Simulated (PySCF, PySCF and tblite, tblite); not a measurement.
# C5H9NOS2: a path driven as rotation about a bond, and NMR exchange

How fast is rotation about a bond in C5H9NOS2 (`C=CSSCC(=O)NC`), and when do the exchanging lines merge?

Programs: PySCF 2.14.0 with density-fitted response routines of our own, and tblite 0.8.0. All values are computed, except where a source is named. Atoms count from 0 throughout.

## 1. The starting structure

18 atoms, charge 0, multiplicity 1; geometry from: force field or distance geometry start.

Bonds of the start (Å): C0–C1 1.34, C0–H10 1.08, C0–H9 1.09, C1–H11 1.10, C1–S2 1.73, C4–C5 1.52, C4–H12 1.10, C4–H13 1.11, C5–N7 1.38, C5–O6 1.22, C8–H15 1.10, C8–H16 1.09, C8–H17 1.09, N7–C8 1.43, N7–H14 1.01, S2–S3 2.05, S3–C4 1.81.

## 2. GFN2-xTB relaxation, start minimum

Job settings and geometry (Å):

```
{"job": {"xc": "GFN2-xTB", "basis": "xTB", "kind": "relax"}, "charge": 0, "multiplicity": 1}
C      2.354100     1.452600     0.798800
C      1.829800     0.226100     0.864700
S      2.241400    -0.992200    -0.293200
S      0.968300    -2.487000     0.302200
C     -0.543500    -2.186200    -0.643800
C     -1.242800    -0.917600    -0.194500
O     -1.846400    -0.838300     0.868500
N     -1.124100     0.146900    -1.070500
C     -1.650200     1.434500    -0.721200
H      2.084700     2.198800     1.551100
H      3.026700     1.752600     0.010100
H      1.156600    -0.025800     1.694300
H     -1.240600    -3.017300    -0.490900
H     -0.304900    -2.151500    -1.722900
H     -0.371500     0.124200    -1.739700
H     -2.667300     1.337800    -0.302100
H     -1.674700     2.063500    -1.616400
H     -1.004400     1.885100     0.029100
```

Launch:

```bash
> OMP_NUM_THREADS=1 python ens_run.py task.json out
```

The driver reads the study from task.json and runs its stages one after another.

The log of the run:

```text
step      E/eV     max force
  0    -782.45960    1.749
  1    -782.54785    1.032
  2    -782.57098    0.603
  3    -782.58504    0.280
  4    -782.59613    0.252
  5    -782.60396    0.289
  6    -782.60808    0.195
  7    -782.61042    0.171
  8    -782.61268    0.149
  9    -782.61506    0.152
 10    -782.61768    0.136
 11    -782.62016    0.106
 12    -782.62226    0.101
 13    -782.62396    0.092
 14    -782.62559    0.086
 15    -782.62696    0.097
 16    -782.62788    0.071
 17    -782.62852    0.056
 18    -782.62909    0.056
 19    -782.62973    0.063
 20    -782.63052    0.073
 21    -782.63154    0.078
 22    -782.63300    0.096
 23    -782.63509    0.131
 24    -782.63789    0.163
 25    -782.64130    0.174
 26    -782.64529    0.181
 27    -782.64996    0.213
 28    -782.65533    0.240
 29    -782.65978    0.179
 30    -782.66258    0.157
 31    -782.66447    0.127
 32    -782.66590    0.116
 33    -782.66665    0.133
 34    -782.66761    0.087
 35    -782.66831    0.111
 36    -782.66900    0.070
 37    -782.66966    0.049
 38    -782.66998    0.064
 39    -782.67043    0.076
 40    -782.67088    0.066
 41    -782.67140    0.059
 42    -782.67180    0.047
 43    -782.67210    0.039
 44    -782.67237    0.039
 45    -782.67265    0.043
 46    -782.67291    0.043
 47    -782.67310    0.032
 48    -782.67324    0.026
 49    -782.67336    0.026
 50    -782.67350    0.034
 51    -782.67367    0.036
 52    -782.67381    0.029
 53    -782.67392    0.023
 54    -782.67403    0.027
 55    -782.67417    0.032
 56    -782.67435    0.042
 57    -782.67453    0.039
 58    -782.67469    0.032
 59    -782.67484    0.031
 60    -782.67502    0.043
 61    -782.67529    0.049
 62    -782.67563    0.046
 63    -782.67596    0.047
 64    -782.67624    0.046
 65    -782.67650    0.047
 66    -782.67674    0.066
 67    -782.67712    0.056
 68    -782.67755    0.038
 69    -782.67780    0.044
 70    -782.67793    0.028
 71    -782.67806    0.031
 72    -782.67823    0.034
 73    -782.67840    0.042
 74    -782.67861    0.034
 75    -782.67881    0.035
 76    -782.67895    0.032
 77    -782.67901    0.022
 78    -782.67908    0.018
 79    -782.67915    0.022
 80    -782.67923    0.024
 81    -782.67931    0.021
 82    -782.67938    0.020
 83    -782.67946    0.018
 84    -782.67955    0.024
 85    -782.67962    0.022
 86    -782.67967    0.019
 87    -782.67972    0.019
 88    -782.67978    0.022
 89    -782.67986    0.024
 90    -782.67996    0.029
 91    -782.68006    0.027
 92    -782.68015    0.022
 93    -782.68024    0.029
 94    -782.68033    0.024
 95    -782.68041    0.021
 96    -782.68049    0.021
 97    -782.68058    0.022
 98    -782.68067    0.023
 99    -782.68074    0.019
100    -782.68079    0.017
101    -782.68083    0.015
102    -782.68087    0.018
103    -782.68092    0.017
104    -782.68096    0.012
105    -782.68098    0.011
106    -782.68101    0.016
107    -782.68104    0.018
108    -782.68109    0.017
109    -782.68114    0.017
110    -782.68117    0.015
111    -782.68120    0.018
112    -782.68123    0.016
113    -782.68126    0.010
114    -782.68128    0.010
115    -782.68129    0.011
116    -782.68132    0.013
117    -782.68135    0.016
118    -782.68139    0.013
119    -782.68143    0.015
120    -782.68147    0.020
121    -782.68152    0.019
122    -782.68158    0.019
123    -782.68165    0.025
124    -782.68172    0.023
125    -782.68179    0.025
126    -782.68187    0.022
127    -782.68195    0.016
128    -782.68200    0.016
129    -782.68206    0.017
130    -782.68212    0.021
131    -782.68220    0.026
132    -782.68227    0.017
133    -782.68231    0.014
134    -782.68235    0.013
135    -782.68237    0.013
136    -782.68241    0.013
137    -782.68243    0.012
138    -782.68244    0.010
139    -782.68245    0.007
140    -782.68246    0.006
141    -782.68247    0.008
142    -782.68248    0.008
143    -782.68249    0.007
144    -782.68249    0.005
145    -782.68250    0.005
146    -782.68250    0.006
147    -782.68250    0.004
148    -782.68250    0.002
```

The energy fell by 0.223 eV, and the atoms moved 0.33 Å (root mean square).

## 3. Relaxed scan, rotation

Job settings and geometry (Å):

```
{"job": {"xc": "GFN2-xTB", "basis": "xTB", "coordinate": [["t", [1, 2, 3, 4], 1.0]], "kind": "drive"}, "charge": 0, "multiplicity": 1}
C      2.064756     1.533050     0.843667
C      1.675119     0.272942     0.872948
S      2.072761    -0.887239    -0.408634
S      0.993923    -2.515069     0.146068
C     -0.625164    -2.240695    -0.684841
C     -1.238106    -0.933321    -0.218912
O     -1.936338    -0.852550     0.767311
N     -0.912651     0.124067    -0.994035
C     -1.333861     1.467588    -0.682264
H      1.813232     2.208498     1.642736
H      2.656445     1.925809     0.034668
H      1.083656    -0.153248     1.667755
H     -1.236491    -3.076694    -0.351339
H     -0.469750    -2.281047    -1.761741
H     -0.276277     0.006376    -1.766967
H     -2.012888     1.408530     0.166674
H     -1.851570     1.910503    -1.533897
H     -0.475555     2.088817    -0.415823
```

The log of the run:

```text
point  coordinate     E/eV
  0    103.600     -782.65277
  1    118.500     -782.60081
  2    133.600     -782.54055
  3    148.500     -782.47637
  4    163.900     -782.44880
  5    179.000     -782.43045
  6    194.200     -782.44191
  7    209.300     -782.46394
  8    224.500     -782.51159
  9    239.500     -782.55711
 10    254.300     -782.59854
 11    269.100     -782.61238
```

The highest point is number 5, 5.1 kcal/mol above the first.

## 4. Nudged elastic band, leg 1

Changed since step 3:

```diff
@@ -1,2 +1,2 @@
-{"job": {"xc": "GFN2-xTB", "basis": "xTB", "coordinate": [["t", [1, 2, 3, 4], 1.0]], "kind": "drive"}, "charge": 0, "multiplicity": 1}
+{"job": {"xc": "GFN2-xTB", "basis": "xTB", "kind": "neb"}, "charge": 0, "multiplicity": 1}
 C      2.064756     1.533050     0.843667
```

The log of the run:

```text
image   E - E0 / eV
  0       0.0000
  1       0.0669
  2       0.1915
  3       0.2538
  4       0.1686
  5       0.0721
  6       0.0555
```

Hardware: 1 thread of Arm Neoverse V2, shared host.

The highest point is number 3, 5.9 kcal/mol above the first.

## 5. Saddle search, leg 1

Job settings and geometry (Å):

```
{"job": {"xc": "GFN2-xTB", "basis": "xTB", "kind": "saddle"}, "charge": 0, "multiplicity": 1}
C      3.348665     1.391955     1.426104
C      2.599729     0.304493     1.404798
S      1.410949     0.000641     0.150077
S      0.557804    -1.750696     0.900157
C     -0.636018    -2.075933    -0.434842
C     -1.739041    -1.025454    -0.403818
O     -2.768215    -1.184971     0.212303
N     -1.445141     0.088340    -1.106079
C     -2.249511     1.283118    -1.023792
H      4.083247     1.539816     2.197182
H      3.255122     2.160770     0.678727
H      2.656124    -0.482620     2.139657
H     -1.049037    -3.055496    -0.200409
H     -0.094123    -2.101728    -1.379665
H     -0.556671     0.167657    -1.575668
H     -3.124350     1.048759    -0.419924
H     -2.565180     1.604288    -2.016929
H     -1.684353     2.087062    -0.547877
```

The log of the run:

```text
step      E/eV     max force
  0    -782.42874   0.0431
  1    -782.43513   0.0509
  2    -782.43884   0.0878
  3    -782.44045   0.0910
  4    -782.44087   0.0933
  5    -782.43849   0.2762
  6    -782.44217   0.0241
  7    -782.44264   0.1083
  8    -782.44238   0.0167
  9    -782.44273   0.0357
 10    -782.44315   0.0372
 11    -782.44354   0.0230
 12    -782.44405   0.0485
 13    -782.44376   0.0050
 14    -782.44402   0.0100
 15    -782.44432   0.0203
 16    -782.44463   0.0116
 17    -782.44503   0.0323
 18    -782.44479   0.0036
lowest wavenumbers (cm-1): -50.9 6.6 45.3 72.9 103.7 115.5
```

Point group C1; 1 imaginary mode, 51i cm⁻¹, carried by C1, S2, H11. Steps downhill from it reached both ends.

## 6. Shieldings, start: PBE/pcSseg-1 in dimethylsulfoxide

Job settings and geometry (Å):

```
{"job": {"kind": "nmr", "xc": "PBE", "basis": "pcSseg-1", "solvent": "dimethylsulfoxide", "pop": false}, "charge": 0, "multiplicity": 1}
C      2.064756     1.533050     0.843667
C      1.675119     0.272942     0.872948
S      2.072761    -0.887239    -0.408634
S      0.993923    -2.515069     0.146068
C     -0.625164    -2.240695    -0.684841
C     -1.238106    -0.933321    -0.218912
O     -1.936338    -0.852550     0.767311
N     -0.912651     0.124067    -0.994035
C     -1.333861     1.467588    -0.682264
H      1.813232     2.208498     1.642736
H      2.656445     1.925809     0.034668
H      1.083656    -0.153248     1.667755
H     -1.236491    -3.076694    -0.351339
H     -0.469750    -2.281047    -1.761741
H     -0.276277     0.006376    -1.766967
H     -2.012888     1.408530     0.166674
H     -1.851570     1.910503    -1.533897
H     -0.475555     2.088817    -0.415823
```

The log of the run:

```text
coarse grid: 16408 points
cycle   1  E = -1121.2366932734  dE =  1.147e+00  |g| = 9.645e-01  |ddm| = 4.077e+00
cycle   2  E = -1118.7144846563  dE =  2.522e+00  |g| = 2.792e+00  |ddm| = 5.557e+00
cycle   3  E = -1121.3064138196  dE = -2.592e+00  |g| = 6.844e-01  |ddm| = 5.510e+00
cycle   4  E = -1121.4099762756  dE = -1.036e-01  |g| = 2.399e-01  |ddm| = 6.759e-01
cycle   5  E = -1121.4097555412  dE =  2.207e-04  |g| = 2.521e-01  |ddm| = 3.809e-01
cycle   6  E = -1121.4235063468  dE = -1.375e-02  |g| = 3.941e-02  |ddm| = 2.215e-01
cycle   7  E = -1121.4237936714  dE = -2.873e-04  |g| = 1.684e-02  |ddm| = 5.325e-02
cycle   8  E = -1121.4238478411  dE = -5.417e-05  |g| = 6.423e-03  |ddm| = 1.825e-02
cycle   9  E = -1121.4238570681  dE = -9.227e-06  |g| = 2.538e-03  |ddm| = 6.330e-03
final grid: 150080 points
cycle  10  E = -1121.5128042777  dE = -1.551e-05  |g| = 2.027e-02  |ddm| = 4.641e-02
cycle  11  E = -1121.5124235858  dE =  3.807e-04  |g| = 4.642e-02  |ddm| = 5.273e-02
cycle  12  E = -1121.5128836321  dE = -4.600e-04  |g| = 8.385e-03  |ddm| = 4.005e-02
cycle  13  E = -1121.5128981657  dE = -1.453e-05  |g| = 9.346e-04  |ddm| = 7.417e-03
cycle  14  E = -1121.5128983772  dE = -2.115e-07  |g| = 3.917e-04  |ddm| = 1.218e-03
cycle  15  E = -1121.5128984095  dE = -3.227e-08  |g| = 1.437e-04  |ddm| = 3.948e-04
cycle  16  E = -1121.5128984150  dE = -5.470e-09  |g| = 3.542e-05  |ddm| = 1.622e-04
cycle  17  E = -1121.5128984152  dE = -2.835e-10  |g| = 1.385e-05  |ddm| = 4.162e-05
converged SCF energy = -1121.5128984152

GIAO shielding tensors (ppm)
atom      isotropic    diamagn.    paramagn.     s11        s22        s33       span
  0 C       67.966     253.388    -185.422    -38.963     77.654    165.208    204.171
  1 C       25.253     261.453    -236.199    -62.773     49.082     89.452    152.225
  2 S      367.175    1057.170    -689.994    282.715    295.436    523.376    240.661
  3 S      368.976    1055.872    -686.897    229.962    319.406    557.559    327.597
  4 C      133.379     253.592    -120.213    122.079    136.410    141.648     19.569
  5 C       18.167     248.951    -230.783    -62.991     27.485     90.008    152.999
  6 O      -19.737     404.936    -424.673   -277.317   -121.173    339.278    616.595
  7 N      117.991     329.395    -211.404     23.792    155.603    174.579    150.787
  8 C      153.774     247.095     -93.321    119.706    159.275    182.341     62.635
  9 H       25.962      30.297      -4.335     21.846     25.537     30.503      8.657
 10 H       26.023      30.925      -4.901     22.263     25.392     30.415      8.152
 11 H       25.576      33.347      -7.772     22.333     25.032     29.363      7.029
 12 H       28.608      29.241      -0.633     24.403     26.290     35.131     10.729
 13 H       28.379      30.008      -1.629     24.052     27.429     33.655      9.603
 14 H       26.103      35.400      -9.297     21.355     27.251     29.704      8.349
 15 H       27.739      31.156      -3.417     23.734     27.420     32.064      8.330
 16 H       28.921      27.922       0.999     23.458     26.712     36.592     13.134
 17 H       28.998      31.981      -2.983     22.854     29.556     34.583     11.729
```

It took 24 s on 1 thread of Arm Neoverse V2, shared host; peak memory 0.87 GiB.

This run: HOMO -5.60 eV, LUMO -1.60 eV; dipole 4.57 D.

(Continued in part 2 of 2.)
